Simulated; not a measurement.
# PaSi3 (AuCu3 type): from the first guess to the electronic structure, part 2 of 2

What volume does PaSi3 (AuCu3 type) take, and is it a metal or an insulator at this level? The pressure is brought towards zero step by step, and the electronic structure follows. The cell was built by placing the elements on the sites of a structure type; the runs don't test whether it is the stable form.

DFT PBEsol, scalar-relativistic, plane waves, PAW. The steps go on from the part before.

### Step 9. Stepping to 16.927 Å³/atom

The input, input.yaml:

```yaml
crystal:
  lattice:
    - [4.0758059876, 0.0, 0.0]
    - [0.0, 4.0758059876, 0.0]
    - [0.0, 0.0, 4.0758059876]
  atoms:
    - { symbol: Pa, position: [0.0, 0.0, 0.0], spin: 0.05 }
    - { symbol: Si, position: [0.0, 0.5, 0.5] }
    - { symbol: Si, position: [0.5, 0.5, 0.0] }
    - { symbol: Si, position: [0.5, 0.0, 0.5] }
basis:
  ecutwfc: 420
  ecutrho_ratio: 4
kpoints:
  mp_grid: { grid: [8, 8, 8] }
hamiltonian:
  xc: pbesol
scf:
  occupations: { method: gaussian, width: 0.05 }
output:
  forces: true
  stress: true
  eigenvalues: true
  populations: true
magnetization:
  spin_polarized: true
```

The run is started by

```sh
dft run input.yaml --threads 4 --pin off --max-ram 4096MiB --backend cpu --events-out ev --progress --plain --runs-dir out
```

Log (excerpt; [...] marks lines left out):

```text
Warning: where an SCF of this run starts from atoms to list the orders of its open shells, Pa (site 0, from 0) starts with 1.24 μB on its 5f shell, in the place of the 0.05 μB that the deck gives it: an open f shell starts with all that it can hold by Hund's first rule. To start from [...]
Warning: RAYON_NUM_THREADS=4 ignored (pool sized by the plan → 4); use --threads N
Pa: projections on atomic orbitals take those of the free atom [Xe 4f14 5d10] 5f2 6s2 6p6 6d1 7s2, of charge +0.00 (hamiltonian.pseudopotentials.projection_atoms); the dataset's partial waves leave at most 6.5e-5 of an orbital's norm unspanned inside its sphere
band count auto-derived: 22 (N_el = 25.0; filled up to band 13; 17 by the electrons, moments and atoms)
[...]
WARN: the starting moments were not kept: the SCF closed with an absolute magnetisation of 9.6e-7 μB, where they sum to 0.05 μB in size (1 site). That is at most 0.1 of that sum. Measured as dr2_m measures the in/out step, that magnetisation stands 4.4e-14 eV from none, at or under the [...]
--- Forces (eV/Å), atoms counted from 1 ---
  atom   1  Pa    -0.00000000     0.00000000     0.00000000
  atom   2  Si     0.00000000    -0.00000000     0.00000000
  atom   3  Si     0.00000000    -0.00000000     0.00000000
  atom   4  Si    -0.00000000    -0.00000000     0.00000000
[...]
--- Stress (GPa, compression-positive) ---
       -0.092993       0.000000      -0.000000
        0.000000      -0.092993       0.000000
        0.000000       0.000000      -0.092993
  P = ⅓ Tr σ = -0.0930 GPa (-0.930 kbar)
--- Band table (eV; the first three rows and the last of 70) ---
[... band rows left out ...]
[...]
--- Löwdin populations: 4 sites ---
  site symbol       q [e]    m [muB]
     0     Pa     13.9145    -0.0000
     1     Si      3.6352    -0.0000
     2     Si      3.6352    -0.0000
     3     Si      3.6352    -0.0000
  spilling = 0.007197 (of n_electrons = 25.000000)
```

Run time: 2.9 s. Hardware: 4 threads of Arm Neoverse V2, shared host; peak memory 0.47 GiB.

In short: volume 16.927 Å³/atom, pressure -0.09 GPa, a metal on this mesh, no moment left.

### Step 10. The way to zero pressure

| step | level | mesh | relaxed | volume (Å³/atom) | pressure (GPa) |
| --- | --- | --- | --- | --- | --- |
| 2 | PBEsol | 4×4×4 | nothing | 21.952 | -19.56 |
| 3 | PBEsol | 4×4×4 | nothing | 20.854 | -17.53 |
| 4 | PBEsol | 4×4×4 | nothing | 19.812 | -14.71 |
| 5 | PBEsol | 4×4×4 | nothing | 18.821 | -10.90 |
| 6 | PBEsol | 4×4×4 | nothing | 17.880 | -5.97 |
| 7 | PBEsol | 4×4×4 | nothing | 17.015 | 0.01 |
| 8 | PBEsol | 8×8×8 | nothing | 17.015 | -0.78 |
| 9 | PBEsol | 8×8×8 | nothing | 16.927 | -0.09 |

How the cell compares, before and after:

| cell as typed | before | after | change |
| --- | --- | --- | --- |
| a (Å) | 4.445 | 4.076 | -8.3 % |
| b (Å) | 4.445 | 4.076 | -8.3 % |
| c (Å) | 4.445 | 4.076 | -8.3 % |
| volume (Å³/atom) | 21.952 | 16.927 | -22.9 % |
| shortest distance (Å) | 3.143 | 2.882 | -8.3 % |
| space group | Pm-3m | Pm-3m | same |

### Step 11. A single point with the electronic structure

input.yaml: that of step 9 with these lines changed.

```diff
@@ -15,2 +15,7 @@
   mp_grid: { grid: [8, 8, 8] }
+  band_path:
+    path:
+      - [[0.0, 0.0, 0.0], [0.0, 0.5, 0.0], [0.5, 0.5, 0.0], [0.0, 0.0, 0.0], [0.5, 0.5, 0.5], [0.0, 0.5, 0.0]]
+      - [[0.5, 0.5, 0.5], [0.5, 0.5, 0.0]]
+    npoints: 14
 hamiltonian:
@@ -19,2 +24,4 @@
   occupations: { method: gaussian, width: 0.05 }
+  lower_state_search: "off"
+  n_extra_bands: 19
 output:
@@ -24,3 +31,16 @@
   populations: true
+  hubbard: { sites: [{ species: Pa, l: f }] }
+  dos: { projected: true, de: 0.02, nscf_kmesh: { grid: [12, 12, 12] } }
+  bader: false
+  write_density: true
+  write_potential: true
+  elf: true
+  volumetric_format: npy
 magnetization:
   spin_polarized: true
+checkpoint:
+  read: start.run
+  write: ck
+  compress: false
+  write_wavefunctions: false
+  write_every: 100000
```

start.run is the folder with the converged state of an earlier run on this cell.

The run is started by

```sh
dft run input.yaml --threads 4 --pin off --max-ram 4096MiB --backend cpu --events-out ev --progress --plain --runs-dir out
```

Log:

```text
Warning: RAYON_NUM_THREADS=4 ignored (pool sized by the plan → 4); use --threads N
Pa: projections on atomic orbitals take those of the free atom [Xe 4f14 5d10] 5f2 6s2 6p6 6d1 7s2, of charge +0.00 (hamiltonian.pseudopotentials.projection_atoms); the dataset's partial waves leave at most 6.5e-5 of an orbital's norm unspanned inside its sphere
scf.n_extra_bands = 19 over 13 filled bands (N_el = 25.0): the run solves 32 bands
Engine: dft, aarch64-unknown-linux-gnu
Pseudopotentials: kind: paw
Pseudopotential: Pa, paw, valence charge 13, recommended cutoff 420 eV (normal), Pa.paw
Pseudopotential: Si, paw, valence charge 4, recommended cutoff 420 eV (normal), Si.paw
Functional definition: PBEsol
  exchange = pbesol_x
  correlation = pbesol_c
Crystal: 4 atoms, lattice volume = 67.708 Å³
Basis set: ecut = 420 eV, 1357 PW (Γ), exchange–correlation on 60×60×60 points (8 copies of the dense FFT grid, shifted against one another)
Bands: 32, of which v1, the nominal top of the filled ones, is band 13 counted from 1 (12 counted from 0)
Symmetry: 48 space group operations
Space group: Pm-3m (ITA 221), of the structure as read, at distance tolerance 4.1e-5 Å
Magnetic group: BNS 221.92 (UNI 1594), of the structure as read, at distance tolerance 4.1e-5 Å
k-points: 35 of 512
Non-local potential: Pa, projectors of the file, l = 0: 3, l = 1: 2, l = 2: 2, l = 3: 3
Non-local potential: Si, projectors of the file, l = 0: 2, l = 1: 2, l = 2: 2
PAW form: soft (Blöchl's): semilocal exchange-correlation on the pseudo side does not see the compensation charge
PAW frozen core: Pa, regenerated for the run's functional, and the local potential with it (the file was generated under x = pbe(κ = 0.804, μ = 0.2195149727645171), c = pbe(β = 0.06672455060314922))
PAW frozen core: Si, regenerated for the run's functional, and the local potential with it (the file was generated under x = pbe(κ = 0.804, μ = 0.2195149727645171), c = pbe(β = 0.06672455060314922))
PAW one-centre angular grid: Pa, 590 points (default); XC on 64 Gauss nodes
PAW one-centre angular grid: Si, 110 points (default); XC on 64 Gauss nodes
Initial density: read from a saved state, or passed on in memory by an earlier SCF of this step, an earlier step, the calling program or the single point that the run made first
Stability of the state it starts from, as read at its close in the collinear treatment: not read negative (Ritz values of 1 − χ₀K, real part plus size of imaginary part, from 0.72 to 1.0, by its mixing steps under the symmetry group of the SCF that read it); its run was given moments
Starting moments: Σ|m| = 0.05 μB on 1 of 4 sites; this step starts from the density that it was given
Initial wavefunctions: pseudopotential atomic-orbital guess
Functional: x = pbesol(κ = 0.804, μ = 0.12345679012345678), c = pbesol(β = 0.046)
iter 1 solved again at ethr=4.29e-7 eV; its pass at ethr=3.10e-3 eV (dr2=1.07e-4 eV) is discarded
SCF iter   1: F=—  HF=-15333.392490 eV  |F-HF|=—  |Δ(HF+E_count)|=         —  Δρ=3.83e-6 (↑3.79e-6 ↓3.83e-6)  dr2=6.79e-8  dr2_m=1.30e-12  M=-0.000 μB ∫|m|=0.000 μB  β_m=0.30  ethr=4.29e-7  ⟨swp⟩=3.0  Hψ=16362  notcnv=0
eigensolver tolerance schedule: the retry pair's looser diagonalisation over-reported the residual by 1578.22 of it (diagonalisation noise at 0.28 of the residual, at the tolerance the schedule requests for it); recorded, not acted on — ethr = c·dr2/N_el stays at c = 1.0e-1
preconditioner: auto → Resta (q_TF=auto, 2.311 Å⁻¹)  ε∞=3.7  [insulator: Δε(μ)=0.073 eV  Ē_g=13.154 eV  σ=0.050 eV  W_gap=0.70  n_scr=18 (ndim 8)  ℏωp=21.6 eV  f_vac=0.000  D(μ)=1.52/eV (n_scr^D=6)  ε∞_Penn≈3.7]
spin=Collinear: Resta preconditioning applied to the charge; magnetization (m = ρ↑ − ρ↓) channel mixes plain (no charge-response kernel on spin).
SCF iter   2: F=—  HF=-15333.392490 eV  |F-HF|=—  |Δ(HF+E_count)|=   1.55e-8  Δρ=4.34e-7 (↑4.26e-7 ↓4.34e-7)  dr2=3.54e-10  dr2_m=6.80e-13  M=-0.000 μB ∫|m|=0.000 μB  β_m=0.31  ethr=2.72e-10  ⟨swp⟩=10.2  Hψ=11765  notcnv=0
SCF iter   3: F=-15333.392490 eV  HF=-15333.392490 eV  |F-HF|=6.37e-11  |Δ(HF+E_count)|=  8.37e-11  Δρ=2.69e-7 (↑2.68e-7 ↓2.69e-7)  dr2=1.14e-10  dr2_m=3.52e-13  M=-0.000 μB ∫|m|=0.000 μB  ethr=1.42e-12  ⟨swp⟩=3.9  Hψ=6906  notcnv=0
WARN: the starting moments were not kept: the SCF closed with an absolute magnetisation of 5.5e-7 μB, where they sum to 0.05 μB in size (1 site). That is at most 0.1 of that sum. Measured as dr2_m measures the in/out step, that magnetisation stands 1.4e-14 eV from none, at or under the dr2_threshold of 1.0e-7 eV: it is no larger than a step whose dr2_m would equal this threshold. The system may hold no moment; this SCF shows only that its start led to no more than that. This SCF took its magnetisation from a saved state (the deck's checkpoint.read, a session's seed or a resume), or from the single point or search that the run made first, and not from the starting moments. Where the run's atoms have moved since that state, how it is taken is a key of its own (checkpoint.density_extrapolation: follow_atoms, where typed, takes the whole of its magnetisation to them with its atoms, but for some exceptions; the density_extrapolation keyword of a session's seed is the same key). To be rid of a resumed run's state, run its deck in a fresh run directory. To be rid of the state of a single point that the run made first, give starting moments in the input or, where a deck that gives them still makes one, type scf.lower_state_search: off. To try another start, run it without that state.
SCF 1 converged in 3 iterations: F = -15333.392490 eV  dr2 = 1.14e-10
NSCF: frozen V_eff on 86 k-points
NSCF: frozen V_eff on 84 k-points
SCF converged after 3 iterations
Magnetization: -0.0000 μB (12.5000 up, 12.5000 down)
Absolute magnetization: 0.0000 μB (∫|ρ↑−ρ↓|, with the PAW one-centre terms)
Spin contamination: 0.0000 ħ² per cell (⟨S²⟩ above its minimum at these occupations)
Per-site moments (μB) at R_I (Å): [(3.341581534215006e-8, 1.188837396710986), (-3.303651083158898e-8, 1.188837396710986), (-3.303651082511476e-8, 1.188837396710986), (-3.303651071740789e-8, 1.188837396710986)]
Free energy (F): -15333.392490 eV
Harris-Foulkes:  -15333.392490 eV  (|F-HF|=6.37e-11)
Internal energy: -15333.390584 eV  (E = F + TS)
E sigma→0 (E₀):  -15333.391537 eV
Entropy (-TS):   -0.001905 eV (-0.476 meV/atom)
Fermi energy:    13.913222 eV
--- Per-component energies (eV) ---
  E_band       = 83.321678
  E_kinetic    = 376.429968
  E_local      = -457.464904  (includes V_loc(G=0)·N_el)
  E_nonlocal   = 270.411778
  E_hartree    = 164.997151
  E_xc         = -402.944626
  E_vxc        = -325.537089  (∫ρ·V_xc dr)
  E_paw        = -13777.626384  (= ΣΔE_a)
  E_vpaw       = -110.512343  (= ΣTr[D̂ρ^β])
  E_aug_tail   = 0.000022  (compensation charges beyond the density's cutoff)
  E_ewald      = -1507.446033
  E_core_change = 0.252444  (= ΣΔE_core)
  E_smearing   = -0.001905  (= −TS)
  E_closure    = -0.000000  (closes the sum)
  Σ components = -15333.392490   (vs F -15333.392490, Δ=0.00e0)
--- Forces (eV/Å), atoms counted from 1 ---
  atom   1  Pa    -0.00000000    -0.00000000     0.00000000
  atom   2  Si     0.00000000    -0.00000000     0.00000000
  atom   3  Si     0.00000000    -0.00000000     0.00000000
  atom   4  Si    -0.00000000    -0.00000000     0.00000000
  max |Σ_I F_I| component: 2.07e-30 eV/Å
--- Stress (GPa, compression-positive) ---
       -0.092802      -0.000000       0.000000
        0.000000      -0.092802       0.000000
        0.000000       0.000000      -0.092802
  P = ⅓ Tr σ = -0.0928 GPa (-0.928 kbar)
--- Band table (eV; the first three rows and the last of 70) ---
  k-point 0 ↑: bands = ["-27.3733", "-4.1333", "-4.1333", "-4.1333", "1.9320", "8.1202", "8.1202", "10.9709", "10.9709", "10.9709", "13.4936", "13.4936", "13.4936", "14.9974", "14.9974", "14.9974", "15.5183", "15.5382", "16.3212", "16.3212", "16.3212", "17.3332", "17.3332", "19.0862", "19.0862", "19.0862", "21.0012", "21.0012", "21.0012", "23.1686", "23.1686", "23.1686"]
  k-point 1 ↑: bands = ["-27.3711", "-4.2527", "-4.1225", "-4.1225", "2.1712", "7.8796", "8.2409", "10.8379", "10.8379", "10.9859", "13.0807", "13.2405", "13.2405", "15.0139", "15.2424", "15.2424", "15.5500", "15.8563", "16.4867", "16.4867", "16.5567", "17.0640", "17.6146", "19.4702", "19.4702", "19.9404", "20.1322", "20.1322", "20.5067", "22.8547", "24.2677", "24.2677"]
  k-point 2 ↑: bands = ["-27.3659", "-4.5174", "-4.0963", "-4.0963", "2.8071", "7.0669", "8.5986", "10.4870", "10.4870", "11.5518", "12.1324", "13.0259", "13.0259", "15.0474", "15.4691", "15.4691", "15.6403", "15.8899", "16.8110", "16.8110", "16.8147", "17.3975", "18.2461", "18.9141", "18.9141", "19.8103", "20.6887", "20.6887", "21.6170", "22.1953", "25.6204", "26.1710"]
  k-point 34 ↓: bands = ["-27.3315", "-4.5319", "-4.5319", "-4.5319", "5.8458", "5.8458", "5.8458", "7.6528", "11.7777", "11.7777", "11.7777", "15.0620", "15.0620", "15.0620", "15.4933", "15.4933", "15.4933", "15.9699", "16.4168", "18.3335", "18.3335", "20.3875", "20.3875", "20.3875", "21.2252", "21.2252", "21.9507", "21.9507", "21.9507", "23.4966", "23.4966", "23.4966"]
--- Löwdin populations: 4 sites ---
  site symbol       q [e]    m [muB]
     0     Pa     13.9144    -0.0000
     1     Si      3.6352    -0.0000
     2     Si      3.6352    -0.0000
     3     Si      3.6352    -0.0000
  spilling = 0.007197 (of n_electrons = 25.000000)
--- Occupation matrices: 1 shell (Löwdin-built; ε = 2.00e-2, provisional) ---
  Pa0 f_5F: site group Oh (m-3m)
  Pa0 f_5F up     Tr n = 1.0254  λ = 0.098 0.104 0.104 0.104 0.205 0.205 0.205  [4× z3 0.25 (T1u 0.75) T1u(0.75) | 3× z(x2-y2) 0.33 (T2u 1.00) T2u(1.00)]
  Pa0 f_5F dn     Tr n = 1.0254  λ = 0.098 0.104 0.104 0.104 0.205 0.205 0.205  [4× z3 0.25 (T1u 0.75) T1u(0.75) | 3× z(x2-y2) 0.33 (T2u 1.00) T2u(1.00)]
  Tr n, λ and their labels are of the run-group-symmetrised matrices; stabiliser: 96 of 96 elements of G0×{1,Θ} (closed), max defect 2.9e-8 at τ = 4.2e-3
```

It took 7.3 s on 4 threads of Arm Neoverse V2, shared host; peak memory 0.49 GiB.

Result: volume 16.927 Å³/atom, pressure -0.09 GPa, no gap, no moment left.

Levels next to the Fermi level at the named points, in eV from the Fermi level:

| point | filled | empty |
| --- | --- | --- |
| Γ ↑ | -0.42 -0.42 -0.42 | 1.08 1.08 1.08 |
| X ↑ | -0.84 -0.84 -0.11 | 1.17 1.47 1.68 |
| M ↑ | -0.64 -0.20 -0.20 | 1.34 1.34 1.53 |
| R ↑ | -2.14 -2.14 -2.14 | 1.15 1.15 1.15 |
| Γ ↓ | -0.42 -0.42 -0.42 | 1.08 1.08 1.08 |
| X ↓ | -0.84 -0.84 -0.11 | 1.17 1.47 1.68 |
| M ↓ | -0.64 -0.20 -0.20 | 1.34 1.34 1.53 |
| R ↓ | -2.14 -2.14 -2.14 | 1.15 1.15 1.15 |

Bands that cross the Fermi level on the path (counted from 0), with the number of crossings: 11 ↑: 3, 12 ↑: 9, 13 ↑: 3, 11 ↓: 3, 12 ↓: 9, 13 ↓: 3.

The density of states, summed over windows 1 eV wide (Fermi level at zero):

| from | to | up | down | Pa 5f | Si 3p | Pa 6d | Si 3s |
| --- | --- | --- | --- | --- | --- | --- | --- |
| -7 | -6 | 0.70 | 0.70 | 0.04 | 0.24 | 0.30 | 0.73 |
| -6 | -5 | 0.36 | 0.36 | 0.03 | 0.16 | 0.20 | 0.31 |
| -5 | -4 | 0.55 | 0.55 | 0.05 | 0.63 | 0.20 | 0.12 |
| -4 | -3 | 1.29 | 1.29 | 0.08 | 1.46 | 0.79 | 0.12 |
| -3 | -2 | 1.29 | 1.29 | 0.20 | 1.41 | 0.70 | 0.13 |
| -2 | -1 | 0.96 | 0.96 | 0.42 | 0.92 | 0.33 | 0.17 |
| -1 | 0 | 1.34 | 1.34 | 1.14 | 1.02 | 0.29 | 0.13 |
| 0 | 1 | 1.18 | 1.18 | 1.49 | 0.58 | 0.15 | 0.06 |
| 1 | 2 | 4.14 | 4.14 | 6.63 | 0.52 | 0.84 | 0.09 |
| 2 | 3 | 1.51 | 1.51 | 1.64 | 0.62 | 0.33 | 0.24 |
| 3 | 4 | 2.20 | 2.20 | 1.32 | 1.16 | 0.98 | 0.53 |
| 4 | 5 | 1.67 | 1.67 | 0.42 | 1.21 | 0.77 | 0.47 |
| 5 | 6 | 1.45 | 1.45 | 0.18 | 1.43 | 0.50 | 0.28 |

Below -7 eV the file holds 3.4 more states, down to its end at -10 eV.

How the shells are filled (orbitals counted by the eigenvalues of the occupation matrices):

| shell | channel | electrons | over 0.8 | 0.2 to 0.8 | under 0.2 |
| --- | --- | --- | --- | --- | --- |
| Pa 5f (atom 1) | up | 1.03 | 0 | 3 | 4 |
| Pa 5f (atom 1) | down | 1.03 | 0 | 3 | 4 |

Density in a lattice plane of the grid's cell (edges 4.08 and 4.08 Å, at 0.000 of the third edge), which holds Pa and Si.

Ten even steps from '0' (0.06 e/Å³) to '9' (2.21 e/Å³):
```
999875310000000001357899
888864210000000001246888
888753210000000001235788
665432110001110001123456
333211111111111111111233
111111111111111111111111
000001111111111111110000
000001111110001111110000
000001111100000111110000
000001111100000111110000
000001111100000111110000
000001111110001111110000
000001111111111111110000
111111111111111111111111
333211111111111111111233
665432110001110001123456
888753210000000001235788
888864210000000001246888
999875310000000001357899
999875310000000001357899
```
Columns run along the first of these edges and rows up along the second, over one cell in 24 and 20 even steps from the bottom left corner. Atoms in the plane (fractional): Pa at (0.00, 0.00), Si at (0.50, 0.50).

ELF in the same plane.

Ten even steps from '0' (0.01) to '9' (0.77):
```
002688741112221114788620
236898632223332223689863
789998532345654323589998
999976434578887543467999
776654446899999864445667
333333568999999986533333
112235789987778998753221
112357899765556799875321
123468998645554689986432
223568998646764689986532
123468998645554689986432
112357899765556799875321
112235789987778998753221
333333568999999986533333
776654446899999864445667
999976434578887543467999
789998532345654323589998
236898632223332223689863
002688741112221114788620
001588741112221114788510
```
Columns run along the first of these edges and rows up along the second, over one cell in 24 and 20 even steps from the bottom left corner. Atoms in the plane (fractional): Pa at (0.00, 0.00), Si at (0.50, 0.50).

Both are smooth fields of the valence electrons: close to the nuclei they are not physical.

The highest ELF values outside the cores: 0.78 beside Si, off the lines to its neighbours, 0.9 Å from Si.

### Step 12. Summary of results

What follows sums up all 2 parts. Changes of volume or cell count from the first structure of part 1.

| quantity | value |
| --- | --- |
| space group | Pm-3m (No. 221) |
| conventional cell | a = 4.076 Å, b = 4.076 Å, c = 4.076 Å, α = 90.00°, β = 90.00°, γ = 90.00° |
| volume | 16.927 Å³/atom |
| pressure | -0.09 GPa |
| gap | none (metal) |
| states at the Fermi level | about 2 per eV per cell |
| highest ELF outside the cores | 0.78, about 0.9 Å from Si |

**Reading.** Over the 8 runs shown the cell moved from 21.95 to 16.93 Å³/atom, a change of -22.9 %, where the pressure is zero within 0.09 GPa. There is no gap at this level of theory; the largest share of the states at the Fermi level is Pa 5f (53 % of the projected weight, then Si 3p with 33 %). Spin–orbit coupling is left out, though the cell holds Pa; in elements this heavy it can shift levels and gaps by tenths of an eV. A run loses the moments it was seeded with; other starts can end magnetic.
